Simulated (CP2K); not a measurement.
# CH7GaSi (SMILES [CH3][GaH][SiH3]) at GFN1-xTB

Aim: the vertical singlet–triplet gap of CH7GaSi at GFN1-xTB, from 2 runs. 

Program for the calculation: CP2K 2026.2.

4 further runs of the same task are left out: 4 set aside as unsound or not needed.

## (1) The system as given

The species is CH7GaSi (10 atoms), meant as a singlet with charge 0. SMILES: `[CH3][GaH][SiH3]`. Geometry: relaxed at PBE0-D4/def2-TZVP.

Bond lengths: C1–Ga2 1.971 Å, Ga2–Si3 2.419 Å, C1–H4 1.090 Å, C1–H5 1.094 Å, C1–H6 1.093 Å, Ga2–H7 1.578 Å, Si3–H8 1.492 Å, Si3–H9 1.489 Å, Si3–H10 1.492 Å. Some angles: C1–Ga2–Si3 120.8°, C1–Ga2–H7 118.1°, Si3–Ga2–H7 121.0°, Ga2–C1–H4 113.1°, Ga2–C1–H5 109.2°, Ga2–C1–H6 110.1°, Ga2–Si3–H8 110.2°, Ga2–Si3–H9 114.2°, Ga2–Si3–H10 110.2°, H4–C1–H5 108.5°.

## (2) A single-point energy at GFN1-xTB

Input file job.inp:

```
&FORCE_EVAL
 METHOD QUICKSTEP
 &DFT
  # Quickstep
  &QS
   METHOD XTB
   EPS_DEFAULT 1.0E-10
   &XTB
    GFN_TYPE 1
    CHECK_ATOMIC_CHARGES F
   &END XTB
  &END QS
  # isolated system
  &POISSON
   PERIODIC NONE
   POISSON_SOLVER ANALYTIC
  &END POISSON
  # SCF settings
  &SCF
   SCF_GUESS ATOMIC
   EPS_SCF 1.0E-06
   MAX_SCF 40
   &OT
    MINIMIZER DIIS
    PRECONDITIONER FULL_SINGLE_INVERSE
   &END OT
   &OUTER_SCF
    EPS_SCF 1.0E-06
    MAX_SCF 10
   &END OUTER_SCF
  &END SCF
  # extra output
  &PRINT
   &MOMENTS
    PERIODIC F
    REFERENCE COM
    MAX_MOMENT 1
   &END MOMENTS
   &MO_CUBES
    NLUMO 1
    NHOMO -1
    WRITE_CUBE F
   &END MO_CUBES
   &HIRSHFELD OFF
   &END HIRSHFELD
  &END PRINT
 &END DFT
 # structure
 &SUBSYS
  # vacuum box
  &CELL
   ABC 12 12.7 11.2
   PERIODIC NONE
  &END CELL
  &COORD
   UNIT bohr
   C     -2.1227294     2.6344672    -1.1701184
   Ga     1.0610812     1.2458964     0.1763114
   Si     1.4866475    -3.2225500     1.0406722
   H     -3.6364000     1.2407942    -1.2668724
   H     -1.7895706     3.3739170    -3.0726947
   H     -2.7480397     4.2263725    -0.0107714
   H      3.3251621     3.1267408     0.6538452
   H      1.0034446    -4.7171344    -1.3016434
   H      4.0156680    -3.9701256     2.0214400
   H     -0.4378495    -4.0347542     2.9353116
  &END COORD
  &TOPOLOGY
   &CENTER_COORDINATES
   &END CENTER_COORDINATES
  &END TOPOLOGY
 &END SUBSYS
&END FORCE_EVAL

&GLOBAL
 PROJECT_NAME job
 RUN_TYPE ENERGY
 PRINT_LEVEL MEDIUM
&END GLOBAL
```

Started as:

```bash
$ OMP_NUM_THREADS=1 cp2k.psmp -i job.inp > job.out 2>&1
```

What it wrote:

```text
CP2K| version string:                                       CP2K version 2026.2
[...]
 GLOBAL| Method name                                                        CP2K
[...]
 GLOBAL| Run type                                                         ENERGY
[...]
                             - Atoms:                                         10
[...]
                             - Spherical basis functions:                     36
[...]
 Number of electrons:                                                         18
[...]
     1 OT DIIS     0.80E-01    0.0     0.03427047        -9.0115062608 -9.01E+00
[...]
    10 OT DIIS     0.80E-01    0.0     0.00000096        -9.0290136195 -2.30E-10
  *** SCF run converged in    10 steps ***
[...]
 TB_DIPOLE| Moment [Debye]         -0.32887732       0.00455310      -0.12213223
 TB_DIPOLE| Derivative [a.u.]       0.00000000       0.00000000       0.00000000
[...]
 ENERGY| Total FORCE_EVAL ( QS ) energy [hartree]             -9.029013619498395
[...]
```

It took 0.34 s on 1 thread of Arm Neoverse V2, shared host.

## (3) The triplet at the same level

Input file mol.inp:

```
&FORCE_EVAL
  METHOD QUICKSTEP
  &DFT
    MULTIPLICITY 3
    UKS T
    &QS
      METHOD XTB
      EPS_DEFAULT 1.0E-10
      &XTB
        GFN_TYPE 1
        CHECK_ATOMIC_CHARGES F
      &END
    &END
    &POISSON
      PERIODIC NONE
      POISSON_SOLVER ANALYTIC
    &END
    &SCF
      SCF_GUESS ATOMIC
      EPS_SCF 1.0E-06
      MAX_SCF 40
      &OT
        MINIMIZER DIIS
        PRECONDITIONER FULL_SINGLE_INVERSE
      &END
      &OUTER_SCF
        EPS_SCF 1.0E-06
        MAX_SCF 10
      &END
    &END
    &PRINT
      &MOMENTS
        PERIODIC F
        REFERENCE COM
        MAX_MOMENT 1
      &END
      &MO_CUBES
        NLUMO 1
        NHOMO -1
        WRITE_CUBE F
      &END
      &HIRSHFELD OFF
      &END
    &END
  &END
  &SUBSYS
    &CELL
      ABC 12 12.7 11.2
      PERIODIC NONE
    &END
    &COORD
      UNIT bohr
      C     -2.1227294     2.6344672    -1.1701184
      Ga     1.0610812     1.2458964     0.1763114
      Si     1.4866475    -3.2225500     1.0406722
      H     -3.6364000     1.2407942    -1.2668724
      H     -1.7895706     3.3739170    -3.0726947
      H     -2.7480397     4.2263725    -0.0107714
      H      3.3251621     3.1267408     0.6538452
      H      1.0034446    -4.7171344    -1.3016434
      H      4.0156680    -3.9701256     2.0214400
      H     -0.4378495    -4.0347542     2.9353116
    &END
    &TOPOLOGY
      &CENTER_COORDINATES
      &END
    &END
  &END
&END
&GLOBAL
  PROJECT mol
  RUN_TYPE ENERGY
  PRINT_LEVEL MEDIUM
&END
```

Started as:

```bash
$ OMP_NUM_THREADS=1 cp2k.psmp -i mol.inp > mol.out 2>&1
```

What it wrote:

```text
CP2K| version string:                                       CP2K version 2026.2
[...]
 GLOBAL| Method name                                                        CP2K
[...]
 GLOBAL| Run type                                                         ENERGY
[...]
                             - Atoms:                                         10
[...]
                             - Spherical basis functions:                     36
[...]
 Number of electrons:                                                         10
[...]
     1 OT DIIS     0.80E-01    0.0     0.00850554        -8.8831196287 -8.88E+00
[...]
    15 OT DIIS     0.80E-01    0.0     0.00000076        -8.8875126059 -1.39E-10
  *** SCF run converged in    15 steps ***
[...]
 TB_DIPOLE| Moment [Debye]         -0.60469665       0.04639840      -0.21723163
 TB_DIPOLE| Derivative [a.u.]       0.00000000       0.00000000       0.00000000
[...]
 ENERGY| Total FORCE_EVAL ( QS ) energy [hartree]             -8.887512605943401
[...]
```

Wall time 0.46 s (1 thread of Arm Neoverse V2, shared host).

## (4) Summary of results

At GFN1-xTB:

```
                                          quantity         value
                             singlet: total energy   -9.02901 Eh
singlet: dipole moment (from atomic charges alone)        0.35 D
                              singlet: HOMO energy     -10.75 eV
                        singlet: dispersion energy  -6.83 kJ/mol
                             triplet: total energy   -8.88751 Eh
triplet: dipole moment (from atomic charges alone)        0.64 D
       triplet: HOMO energy (highest over α and β)      -6.54 eV
                        triplet: dispersion energy  -6.83 kJ/mol
  vertical energy of the triplet above the singlet      3.850 eV
```

What this shows: The method runs without spin polarisation, so open shells lack the exchange term that lowers high spin: such gaps come out too high and can have the wrong sign. At this shape the triplet lies 3.85 eV (89 kcal/mol) above the singlet. The dipole (singlet) comes from point charges on the atoms alone, without atomic dipoles, so it is partial. The dipole (triplet) comes from point charges on the atoms alone, without atomic dipoles, so it is partial.
